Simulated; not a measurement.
# Si3O: under pressure

This session takes Si3O and sets out to follow cell and modes under pressure.

Program: an electronic-structure code. Level of theory: DFT PBEsol, scalar-relativistic, plane waves, PAW. These are calculated values, not measurements.

3 further runs of the same task are left out: 3 set aside as unsound or not needed. Runs told in other sessions of the task aren't counted.

## Step 1: The system as given

The structure is trigonal, space group R-3c (No. 167). Conventional cell: a = 5.483 Å, b = 5.483 Å, c = 11.526 Å, α = 90.00°, β = 90.00°, γ = 120.00°. Si (site symmetry 2) is surrounded by 2 O at 2.23 Å and 4 Si at 2.50 to 2.59 Å. Around O (site symmetry -3) lie 6 Si at 2.23 Å.

Structure file:

```cif
data_structure
_symmetry_space_group_name_H-M 'R-3c:H'
_symmetry_Int_Tables_number 167
_cell_length_a 5.4831
_cell_length_b 5.4831
_cell_length_c 11.5260
_cell_angle_alpha 90.000
_cell_angle_beta 90.000
_cell_angle_gamma 120.000
_cell_volume 300.10
loop_
_atom_site_label
_atom_site_type_symbol
_atom_site_symmetry_multiplicity
_atom_site_Wyckoff_symbol
_atom_site_fract_x
_atom_site_fract_y
_atom_site_fract_z
_atom_site_occupancy
Si1 Si 18 e 0.93950 0.33333 0.08333 1
O1 O 6 b 0.33333 0.66667 0.16667 1
```

This is a trial structure built by rule; it need not be a known or stable form of this composition.

It is the result of an earlier relaxation at this level (volume 12.50 Å³/atom; gap on the mesh: none (metal)).

It is a trial structure (swap of Zr by Si in Zr3O), so another structure or a mixture of phases may lie lower.

## Step 2: Relaxing at 2 GPa

At a set pressure the run lowers the enthalpy E + PV, so the energy alone may rise along the way.

input.yaml

```yaml
crystal:
  lattice:
    - [2.7415720601, 1.582847367, 3.8419834842]
    - [-2.7415720601, 1.582847367, 3.8419834842]
    - [0.0, -3.1656947337, 3.8419834842]
  atoms:
    - { symbol: Si, position: [0.0228300114, 0.4771699886, 0.75] }
    - { symbol: Si, position: [0.75, 0.0228300114, 0.4771699886] }
    - { symbol: Si, position: [0.4771699886, 0.75, 0.0228300114] }
    - { symbol: Si, position: [0.9771699886, 0.5228300114, 0.25] }
    - { symbol: Si, position: [0.25, 0.9771699886, 0.5228300114] }
    - { symbol: Si, position: [0.5228300114, 0.25, 0.9771699886] }
    - { symbol: O, position: [0.5, 0.5, 0.5] }
    - { symbol: O, position: [0.0, 0.0, 0.0] }
basis:
  ecutwfc: 420
kpoints:
  mp_grid: { grid: [12, 12, 12] }
hamiltonian:
  xc: pbesol
scf:
  occupations: { method: fermi_dirac, width: 0.15 }
output:
  forces: true
  stress: true
  eigenvalues: true
  write_density: true
  write_potential: true
  elf: true
  volumetric_format: npy
relax:
  adjacent_minimum: "off"
  f_tol: 0.001
  max_steps: 60
  cell: { stress_tol: 0.02, p_target: 2.0 }
```

The run is started by

```sh
$ dft run input.yaml --threads 2 --pin off --max-ram 6144MiB --backend cpu --events-out ev --progress --plain --runs-dir out
```

Standard output:

```text
Warning: RAYON_NUM_THREADS=2 ignored (pool sized by the plan → 2); use --threads N
band count auto-derived: 27 (N_el = 36.0; filled up to band 18; 26 by the electrons, moments and atoms)
Engine: dft, x86_64-unknown-linux-gnu
Pseudopotentials: kind: paw
Pseudopotential: Si, paw, valence charge 4, recommended cutoff 420 eV (normal), Si.paw
Pseudopotential: O, paw, valence charge 6, recommended cutoff 420 eV (normal), O.paw
Functional definition: PBEsol
  exchange = pbesol_x
  correlation = pbesol_c
Crystal: 8 atoms, lattice volume = 100.033 Å³
Basis set: ecut = 420 eV, 1933 PW (Γ), exchange–correlation on 72×72×72 points (8 copies of the dense FFT grid, shifted against one another)
Bands: 27, of which v1, the nominal top of the filled ones, is band 18 counted from 1 (17 counted from 0)
Symmetry: 12 space group operations
Space group: R-3c (ITA 167), of the structure as read, at distance tolerance 4.6e-5 Å
k-points: 189 of 1728
Non-local potential: Si, projectors of the file, l = 0: 2, l = 1: 2, l = 2: 2
Non-local potential: O, projectors of the file, l = 0: 2, l = 1: 2, l = 2: 1
PAW form: soft (Blöchl's): semilocal exchange-correlation on the pseudo side does not see the compensation charge
PAW frozen core: Si, regenerated for the run's functional, and the local potential with it (the file was generated under x = pbe(κ = 0.804, μ = 0.2195149727645171), c = pbe(β = 0.06672455060314922))
PAW frozen core: O, regenerated for the run's functional, and the local potential with it (the file was generated under x = pbe(κ = 0.804, μ = 0.2195149727645171), c = pbe(β = 0.06672455060314922))
PAW one-centre angular grid: Si, 110 points (default); XC on 64 Gauss nodes
PAW one-centre angular grid: O, 110 points (default); XC on 64 Gauss nodes
Initial density: superposition of atomic densities (neutral atoms: chi_scale 0, normalization atom), corrected by the library's trained network
Initial wavefunctions: pseudopotential atomic-orbital guess
Functional: x = pbesol(κ = 0.804, μ = 0.12345679012345678), c = pbesol(β = 0.046)
SCF iter   1: F=—  HF=-4845.262713 eV  |F-HF|=—  |Δ(HF+E_count)|=         —  Δρ=1.01e-2  dr2=8.09e-2  ethr=1.77e-3  ⟨swp⟩=6.4  Hψ=26952  notcnv=0
preconditioner: auto → Kerker (q_TF=auto, 2.301 Å⁻¹)  [metal: Δε(μ)=0.003 eV  Ē_g=10.088 eV  σ=0.150 eV  W_gap=0.01  n_scr=20 (ndim 8)  ℏωp=22.3 eV  f_vac=0.000  D(μ)=3.23/eV (n_scr^D=20)]
SCF iter   2: F=—  HF=-4845.249850 eV  |F-HF|=—  |Δ(HF+E_count)|=   1.29e-2  Δρ=4.21e-3  dr2=1.51e-2  ethr=2.25e-4  ⟨swp⟩=1.0  Hψ=6615  notcnv=0
SCF iter   3: F=—  HF=-4845.247064 eV  |F-HF|=—  |Δ(HF+E_count)|=   2.79e-3  Δρ=7.18e-4  dr2=3.56e-4  ethr=4.18e-5  ⟨swp⟩=2.6  Hψ=8640  notcnv=0
SCF iter   4: F=—  HF=-4845.247014 eV  |F-HF|=—  |Δ(HF+E_count)|=   5.01e-5  Δρ=6.69e-5  dr2=3.81e-6  ethr=9.88e-7  ⟨swp⟩=1.9  Hψ=7668  notcnv=0
SCF iter   5: F=—  HF=-4845.247008 eV  |F-HF|=—  |Δ(HF+E_count)|=   6.30e-6  Δρ=1.65e-5  dr2=2.86e-7  ethr=1.06e-8  ⟨swp⟩=2.4  Hψ=8833  notcnv=0
SCF iter   6: F=-4845.247008 eV  HF=-4845.247008 eV  |F-HF|=2.94e-9  |Δ(HF+E_count)|=   2.12e-8  Δρ=2.65e-6  dr2=7.94e-9  ethr=2.78e-10  ⟨swp⟩=8.8  Hψ=32775  notcnv=0
SCF 1 converged in 6 iterations: F = -4845.247008 eV  dr2 = 7.94e-9
relax step   1: F+E_penalty+E_count = -4845.24700799 eV  Δ(F+E_penalty+E_count) = +0.000e0 eV  max|allowed force component| = 1.485e-5 eV/Å  Δτ_max = 0.0000 Å  P = +0.000 GPa  Ω = 100.033 Å³  (6 SCF iters, dr2 threshold 1.00e-7 eV, accepted)
Crystal: 8 atoms, lattice volume = 98.912 Å³
Basis set: ecut = 420 eV, 1909 PW (Γ), exchange–correlation on 72×72×72 points (8 copies of the dense FFT grid, shifted against one another)
Initial density: handed on by an earlier stage of this run
Initial wavefunctions: those handed on with the density
iter 1 solved again at ethr=9.28e-6 eV; its pass at ethr=3.10e-3 eV (dr2=3.34e-3 eV) is discarded
SCF iter   1: F=—  HF=-4845.245099 eV  |F-HF|=—  |Δ(HF+E_count)|=         —  Δρ=1.30e-3  dr2=3.38e-3  ethr=9.28e-6  ⟨swp⟩=2.3  Hψ=25818  notcnv=0
preconditioner: auto → Kerker (q_TF=auto, 2.305 Å⁻¹)  [metal: Δε(μ)=0.008 eV  Ē_g=10.184 eV  σ=0.150 eV  W_gap=0.01  n_scr=20 (ndim 8)  ℏωp=22.4 eV  f_vac=0.000  D(μ)=3.21/eV (n_scr^D=20)]
SCF iter   2: F=—  HF=-4845.244547 eV  |F-HF|=—  |Δ(HF+E_count)|=   5.52e-4  Δρ=6.92e-4  dr2=1.09e-3  ethr=9.28e-6  ⟨swp⟩=1.0  Hψ=5103  notcnv=0
SCF iter   3: F=—  HF=-4845.244251 eV  |F-HF|=—  |Δ(HF+E_count)|=   2.96e-4  Δρ=1.11e-4  dr2=1.46e-5  ethr=3.02e-6  ⟨swp⟩=2.6  Hψ=7388  notcnv=0
SCF iter   4: F=—  HF=-4845.244239 eV  |F-HF|=—  |Δ(HF+E_count)|=   1.14e-5  Δρ=2.90e-5  dr2=6.78e-7  ethr=4.07e-8  ⟨swp⟩=2.2  Hψ=8335  notcnv=0
iter 5 did not close the SCF: its close was put off for the readings that it lacked (scf_convergence_deferred on its scf_iter line)
SCF iter   5: F=-4845.244239 eV  HF=-4845.244239 eV  |F-HF|=1.09e-9  |Δ(HF+E_count)|=   1.09e-7  Δρ=2.27e-6  dr2=4.61e-9  ethr=1.88e-9  ⟨swp⟩=2.0  Hψ=8130  notcnv=0
SCF iter   6: F=-4845.244239 eV  HF=-4845.244239 eV  |F-HF|=8.37e-11  |Δ(HF+E_count)|=  4.97e-10  Δρ=4.93e-7  dr2=2.65e-10  ethr=1.28e-11  ⟨swp⟩=4.8  Hψ=25839  notcnv=0
SCF 2 converged in 6 iterations: F = -4845.244239 eV  dr2 = 2.65e-10
relax step   2: F+E_penalty+E_count = -4845.24423918 eV  Δ(F+E_penalty+E_count) = +2.769e-3 eV  max|allowed force component| = 7.596e-3 eV/Å  Δτ_max = 0.0007 Å  P = +1.293 GPa  Ω = 98.912 Å³  energy of the carried Pulay correction = +1.850e-3 eV  (6 SCF iters, dr2 threshold 8.00e-7 eV, accepted)
Crystal: 8 atoms, lattice volume = 98.317 Å³
Basis set: ecut = 420 eV, 1903 PW (Γ), exchange–correlation on 72×72×72 points (8 copies of the dense FFT grid, shifted against one another)
iter 1 solved again at ethr=3.16e-6 eV; its pass at ethr=3.10e-3 eV (dr2=1.14e-3 eV) is discarded
SCF iter   1: F=—  HF=-4845.239403 eV  |F-HF|=—  |Δ(HF+E_count)|=         —  Δρ=7.13e-4  dr2=1.20e-3  ethr=3.16e-6  ⟨swp⟩=2.5  Hψ=25596  notcnv=0
preconditioner: auto → Kerker (q_TF=auto, 2.308 Å⁻¹)  [metal: Δε(μ)=0.014 eV  Ē_g=10.233 eV  σ=0.150 eV  W_gap=0.02  n_scr=20 (ndim 8)  ℏωp=22.5 eV  f_vac=0.000  D(μ)=3.19/eV (n_scr^D=20)]
SCF iter   2: F=—  HF=-4845.239203 eV  |F-HF|=—  |Δ(HF+E_count)|=   2.00e-4  Δρ=4.02e-4  dr2=4.06e-4  ethr=3.16e-6  ⟨swp⟩=1.0  Hψ=5103  notcnv=0
SCF iter   3: F=—  HF=-4845.239076 eV  |F-HF|=—  |Δ(HF+E_count)|=   1.27e-4  Δρ=6.45e-5  dr2=4.41e-6  ethr=1.13e-6  ⟨swp⟩=2.8  Hψ=7922  notcnv=0
iter 4 did not close the SCF: its close was put off for the readings that it lacked (scf_convergence_deferred on its scf_iter line)
SCF iter   4: F=-4845.239075 eV  HF=-4845.239075 eV  |F-HF|=6.72e-8  |Δ(HF+E_count)|=   7.62e-7  Δρ=1.80e-5  dr2=2.58e-7  ethr=1.23e-8  ⟨swp⟩=2.0  Hψ=7737  notcnv=0
iter 5 did not close the SCF: its close was put off for the readings that it lacked (scf_convergence_deferred on its scf_iter line)
SCF iter   5: F=-4845.239075 eV  HF=-4845.239075 eV  |F-HF|=1.86e-10  |Δ(HF+E_count)|=   4.56e-8  Δρ=1.26e-6  dr2=1.34e-9  ethr=7.18e-10  ⟨swp⟩=2.0  Hψ=8534  notcnv=0
SCF iter   6: F=-4845.239075 eV  HF=-4845.239075 eV  |F-HF|=2.82e-11  |Δ(HF+E_count)|=  1.01e-10  Δρ=2.75e-7  dr2=8.49e-11  ethr=3.72e-12  ⟨swp⟩=4.1  Hψ=25349  notcnv=0
SCF 3 converged in 6 iterations: F = -4845.239075 eV  dr2 = 8.49e-11
relax step   3: F+E_penalty+E_count = -4845.23907487 eV  Δ(F+E_penalty+E_count) = +5.164e-3 eV  max|allowed force component| = 2.669e-3 eV/Å  Δτ_max = 0.0008 Å  P = +2.034 GPa  Ω = 98.317 Å³  energy of the carried Pulay correction = +2.793e-3 eV  (6 SCF iters, dr2 threshold 8.00e-7 eV, accepted)
[... 12 lines left out ...]
relax step   4: F+E_penalty+E_count = -4845.23931565 eV  Δ(F+E_penalty+E_count) = -2.408e-4 eV  max|allowed force component| = 7.632e-4 eV/Å  Δτ_max = 0.0002 Å  P = +2.004 GPa  Ω = 98.337 Å³  energy of the carried Pulay correction = +2.773e-3 eV  (6 SCF iters, accepted)
[... 16 lines left out ...]
relax step   5: F+E_penalty+E_count = -4845.23682095 eV  Δ(F+E_penalty+E_count) = +2.495e-3 eV  max|allowed force component| = 9.055e-4 eV/Å  Δτ_max = 0.0000 Å  P = +1.956 GPa  Ω = 98.337 Å³  stress off target by 4.73e-2 GPa  SCF on the basis re-selected at this cell (its energy is not comparable with the rows above)  (9 SCF iters)
[... 13 lines left out ...]
relax step   6: F+E_penalty+E_count = -4845.23645497 eV  Δ(F+E_penalty+E_count) = +3.660e-4 eV  max|allowed force component| = 2.190e-5 eV/Å  Δτ_max = 0.0001 Å  P = +1.999 GPa  Ω = 98.302 Å³  energy of the carried Pulay correction = +5.510e-5 eV  (6 SCF iters, accepted)
iter 1 solved again at ethr=1.77e-7 eV; its pass at ethr=3.10e-3 eV (dr2=6.36e-5 eV) is discarded
SCF iter   1: F=—  HF=-4845.236418 eV  |F-HF|=—  |Δ(HF+E_count)|=         —  Δρ=1.53e-6  dr2=3.67e-10  ethr=1.77e-7  ⟨swp⟩=3.1  Hψ=39739  notcnv=0
eigensolver tolerance schedule: the retry pair's looser diagonalisation over-reported the residual by 172966.33 of it (diagonalisation noise at an unbounded share of the residual, at the tolerance the schedule requests for it); recorded, not acted on — ethr = c·dr2/N_el stays at c = 1.0e-1
SCF iter   2: F=—  HF=-4845.236409 eV  |F-HF|=—  |Δ(HF+E_count)|=   8.80e-6  Δρ=7.93e-7  dr2=1.11e-10  ethr=1.02e-12  ⟨swp⟩=3.3  Hψ=12648  notcnv=0
SCF iter   3: F=—  HF=-4845.236409 eV  |F-HF|=—  |Δ(HF+E_count)|=  6.09e-11  Δρ=1.78e-7  dr2=1.31e-11  ethr=1.00e-12  ⟨swp⟩=2.1  Hψ=8449  notcnv=0
iter 4 did not close the SCF: its close was put off for the readings that it lacked (scf_convergence_deferred on its scf_iter line)
SCF iter   4: F=-4845.236409 eV  HF=-4845.236409 eV  |F-HF|=2.73e-12  |Δ(HF+E_count)|=  1.82e-12  Δρ=5.98e-8  dr2=1.23e-12  ethr=1.00e-12  ⟨swp⟩=1.0  Hψ=5103  notcnv=0
iter 5 did not close the SCF: its close was put off for the readings that it lacked (scf_convergence_deferred on its scf_iter line)
SCF iter   5: F=-4845.236409 eV  HF=-4845.236409 eV  |F-HF|=0.00e0  |Δ(HF+E_count)|=  9.09e-13  Δρ=3.53e-9  dr2=5.30e-15  ethr=1.00e-12  ⟨swp⟩=1.0  Hψ=5103  notcnv=0
iter 6 did not close the SCF: its close was put off for the readings that it lacked (scf_convergence_deferred on its scf_iter line)
SCF iter   6: F=-4845.236409 eV  HF=-4845.236409 eV  |F-HF|=9.09e-13  |Δ(HF+E_count)|=    0.00e0  Δρ=4.42e-10  dr2=2.18e-16  ethr=1.00e-12  ⟨swp⟩=1.0  Hψ=5103  notcnv=0
iter 7 did not close the SCF: its close was put off for the readings that it lacked (scf_convergence_deferred on its scf_iter line)
SCF iter   7: F=-4845.236409 eV  HF=-4845.236409 eV  |F-HF|=9.09e-13  |Δ(HF+E_count)|=  1.82e-12  Δρ=2.17e-10  dr2=4.68e-17  ethr=1.00e-12  ⟨swp⟩=1.0  Hψ=5103  notcnv=0
SCF iter   8: F=-4845.236409 eV  HF=-4845.236409 eV  |F-HF|=9.09e-13  |Δ(HF+E_count)|=  9.09e-13  Δρ=8.70e-11  dr2=7.68e-18  ethr=1.00e-12  ⟨swp⟩=1.1  Hψ=11012  notcnv=0
SCF 7 converged in 8 iterations: F = -4845.236409 eV  dr2 = 7.68e-18
relax step   7: F+E_penalty+E_count = -4845.23640944 eV  Δ(F+E_penalty+E_count) = +4.553e-5 eV  max|allowed force component| = 2.394e-5 eV/Å  Δτ_max = 0.0000 Å  P = +1.998 GPa  Ω = 98.302 Å³  stress off target by 1.87e-3 GPa  SCF on the basis re-selected at this cell (its energy is not comparable with the rows above)  (8 SCF iters)
basis re-selected at this cell: Δ(F+E_penalty+E_count) = +4.553e-5 eV, ΔP = -0.001 GPa vs the last step (what re-selecting the basis moved, of the pressure what is left beyond the Pulay correction that the steps carried, after the strain that the cell walked since its last selection, with what the two solves' SCF thresholds leave and, on support functions, any second-order correction that the steps lacked; it is no measure of the basis error at this ecutwfc). This SCF's stress stands 1.87e-3 GPa from its target on what of the cell is left free (relax.cell.stress_tol is 2.00e-2 GPa) and its largest allowed force component is 2.39e-5 eV/Å (relax.f_tol is 1.00e-3 eV/Å): within both
SCF converged after 8 iterations
Free energy (F): -4845.236409 eV
Harris-Foulkes:  -4845.236409 eV  (|F-HF|=9.09e-13)
Internal energy: -4844.994546 eV  (E = F + TS)
E sigma→0 (E₀):  -4845.115478 eV
Entropy (-TS):   -0.241863 eV (-30.233 meV/atom)
Fermi energy:    10.962050 eV
--- Per-component energies (eV) ---
  E_band       = 125.949558
  E_kinetic    = 598.984557
  E_local      = -771.158863  (includes V_loc(G=0)·N_el)
  E_nonlocal   = 247.879967
  E_hartree    = 303.844573
  E_xc         = -480.446513
  E_vxc        = -476.636439  (∫ρ·V_xc dr)
  E_paw        = -3292.877888  (= ΣΔE_a)
  E_vpaw       = -80.813420  (= ΣTr[D̂ρ^β])
  E_aug_tail   = 0.004611  (compensation charges beyond the density's cutoff)
  E_ewald      = -1451.484930
  E_core_change = 0.259940  (= ΣΔE_core)
  E_smearing   = -0.241863  (= −TS)
  E_closure    = 0.000000  (closes the sum)
  Σ components = -4845.236409   (vs F -4845.236409, Δ=0.00e0)
--- Forces (eV/Å), atoms counted from 1 ---
  atom   1  Si     0.00002394    -0.00000000     0.00000000
  atom   2  Si    -0.00001197     0.00002074    -0.00000000
  atom   3  Si    -0.00001197    -0.00002074     0.00000000
  atom   4  Si    -0.00002394     0.00000000    -0.00000000
  atom   5  Si     0.00001197    -0.00002074     0.00000000
  atom   6  Si     0.00001197     0.00002074    -0.00000000
  atom   7  O     -0.00000000     0.00000000     0.00000000
  atom   8  O      0.00000000    -0.00000000     0.00000000
  max |Σ_I F_I| component: 3.93e-17 eV/Å
--- Stress (GPa, compression-positive) ---
        1.998255      -0.000000       0.000000
       -0.000000       1.998255      -0.000000
        0.000000      -0.000000       1.998130
  P = ⅓ Tr σ = 1.9982 GPa (19.982 kbar)
--- Band table (eV; the first three rows and the last of 189) ---
  k-point 0: bands = ["-9.5681", "-8.8790", "-1.2262", "1.7693", "1.7693", "3.0574", "3.0574", "3.4228", "3.5852", "3.5852", "4.2172", "4.9235", "5.6236", "6.8141", "6.8141", "9.9684", "9.9684", "11.0168", "11.4506", "11.4506", "12.8270", "13.4960", "14.0634", "14.0634", "14.7154", "16.5073", "18.0156"]
  k-point 1: bands = ["-9.5538", "-8.8879", "-1.2387", "1.5242", "1.7386", "2.7683", "3.1697", "3.4795", "3.6711", "4.0293", "4.1982", "4.8175", "5.7988", "6.8850", "6.9577", "9.4261", "10.0198", "11.2214", "11.3504", "11.5409", "12.8912", "13.2093", "13.9245", "14.1608", "14.9794", "16.9440", "17.5530"]
  k-point 2: bands = ["-9.5125", "-8.9147", "-1.2650", "0.9532", "1.6821", "2.7194", "3.2357", "3.4621", "3.8893", "4.0341", "4.6203", "4.9921", "6.2653", "7.0132", "7.2795", "8.5646", "10.1174", "10.7415", "11.3145", "12.0746", "12.6373", "13.0968", "13.7423", "14.3959", "15.5247", "16.8051", "17.5787"]
  k-point 188: bands = ["-9.1498", "-9.1498", "-0.4391", "-0.4391", "1.5186", "1.5186", "1.5186", "1.5186", "5.8503", "5.8503", "6.6196", "6.6196", "6.6196", "6.6196", "8.1102", "8.1102", "11.6258", "11.6258", "11.6258", "11.6258", "14.9390", "14.9390", "14.9390", "14.9390", "14.9438", "14.9438", "16.6916"]
--- Relaxed structure (5 steps of the walk, 5 accepted, 2 SCFs on fresh bases) ---
  F+E_penalty+E_count = -4845.23640944 eV   max|allowed force component| = 2.394e-5 eV/Å   (the final SCF, on the basis selected at the relaxed cell)
  cell:  # Å, volume = 98.3025 Å³
    - [2.726838096212731, 1.5743407089346142, 3.8164105405166806]
    - [-2.726838096212731, 1.5743407089346142, 3.8164105405166806]
    - [4.18400161305463e-35, -3.148681417720227, 3.8164105405781465]
  atoms:
    - { symbol: Si, position: [0.02282490766651213, 0.47717509233348776, 0.75] }
    - { symbol: Si, position: [0.75, 0.022824907666512184, 0.4771750923334878] }
    - { symbol: Si, position: [0.47717509233348765, 0.7499999999999998, 0.022824907666512184] }
    - { symbol: Si, position: [0.9771750923334878, 0.522824907666512, 0.2499999999999999] }
    - { symbol: Si, position: [0.2499999999999999, 0.9771750923334879, 0.5228249076665121] }
    - { symbol: Si, position: [0.5228249076665122, 0.25, 0.9771750923334879] }
    - { symbol: O, position: [0.5, 0.5, 0.5] }
    - { symbol: O, position: [-7.502148743951145e-22, -3.530844512491963e-21, 4.28105938684391e-21] }
```

It took 79 s on 2 threads of Oxide Virtual Turin-like (Zen 5), shared host; peak memory 0.74 GiB.

Relaxation path:

| step | energy from step 1 (eV/cell) | largest force component (eV/Å) | pressure (GPa) | volume (Å³) |
| --- | --- | --- | --- | --- |
| 1 | 0.0000 | 0.0000 | 0.00 | 100.03 |
| 2 | 0.0028 | 0.0076 | 1.29 | 98.91 |
| 3 | 0.0079 | 0.0027 | 2.03 | 98.32 |
| 4 | 0.0077 | 0.0008 | 2.00 | 98.34 |
| 5 | 0.0102 | 0.0009 | 1.96 | 98.34 |
| 6 | 0.0106 | 0.0000 | 2.00 | 98.30 |
| 7 | 0.0106 | 0.0000 | 2.00 | 98.30 |

Step 1 is the start. Steps 5, 7 each repeat the geometry before them on a plane-wave basis chosen anew, so the energy can jump there without any move.

Lengths and angles in the start's conventional setting:

«Before» is this run's own start.

|  | before | after | change |
| --- | --- | --- | --- |
| a (Å) | 5.483 | 5.454 | -0.5 % |
| b (Å) | 5.483 | 5.454 | -0.5 % |
| c (Å) | 11.526 | 11.449 | -0.7 % |
| volume (Å³/atom) | 12.50 | 12.29 | -1.7 % |
| shortest distance (Å) | 2.231 | 2.219 | -0.6 % |
| space group (0.01 Å) | R-3c | R-3c | same |

Forces and stress were held to the start's 12 operations: a distortion of lower symmetry was not tested.

The maps below are laid out on this run's own conventional cell (a, b, c = 5.454, 5.454, 11.449 Å).

Density in a lattice plane of the grid's cell (edges 5.45 and 11.45 Å, at 0.000 of the third edge), which holds Si and O.

Values in e/Å³, 12 rows by 6 columns:
```
0.39 0.15 0.15 0.35 0.16 0.27
0.13 0.27 0.34 0.25 0.34 0.25
0.28 0.33 0.16 0.19 0.15 0.35
0.13 0.27 0.34 0.25 0.34 0.25
0.38 0.15 0.15 0.35 0.16 0.27
7.67 0.55 0.34 0.43 0.34 0.55
0.38 0.27 0.16 0.35 0.15 0.15
0.13 0.25 0.34 0.25 0.34 0.27
0.28 0.35 0.15 0.19 0.16 0.33
0.13 0.25 0.34 0.25 0.34 0.27
0.39 0.27 0.16 0.35 0.15 0.15
7.67 0.55 0.34 0.43 0.34 0.55
```
Columns run along the first of these edges and rows up along the second, over one cell in 6 and 12 even steps from the bottom left corner. Atoms in the plane (fractional): Si at (0.27, 0.75), Si at (0.73, 0.25), O at (1.00, 0.50), O at (0.00, 0.00).

ELF in the same plane.

Ten even steps from ' ' (0.08) to '@' (0.83):
```
@@%%::  ::++%%**++**==@@
..    ....--++--==**--  
  ..==****==++**%%@@++..
::++**++**##==::==****==
==**==++==##--  ..++##**
::++**++**##==::==****==
  ..==****==++**%%@@++..
..    ....--++--==**--  
@@%%::  ::++%%**++**==@@
--%%++--##@@@@@@##--++%%
@@@@==**++**%%++::  ::%%
..  --**==--++--....    
  ..++@@%%**++==****==..
::==****==::==##**++**++
==**##++..  --##==++==**
::==****==::==##**++**++
  ..++@@%%**++==****==..
..  --**==--++--....    
@@@@==**++**%%++::  ::%%
::%%++--##@@@@@@##--++%%
```
Columns run along the first of these edges and rows up along the second, over one cell in 12 and 20 even steps from the bottom left corner. Atoms in the plane (fractional): Si at (0.27, 0.75), Si at (0.73, 0.25), O at (1.00, 0.50), O at (0.00, 0.00).

Both are smooth fields of the valence electrons: close to the nuclei they are not physical.

The highest ELF values outside the cores: 0.84 on the Si–Si line, 1.0 Å from Si; 0.84 in the shell around O, 0.6 Å from O; 0.83 beside O, off the lines to its neighbours, 0.7 Å from O.

(Continued in part 2 of 3.)
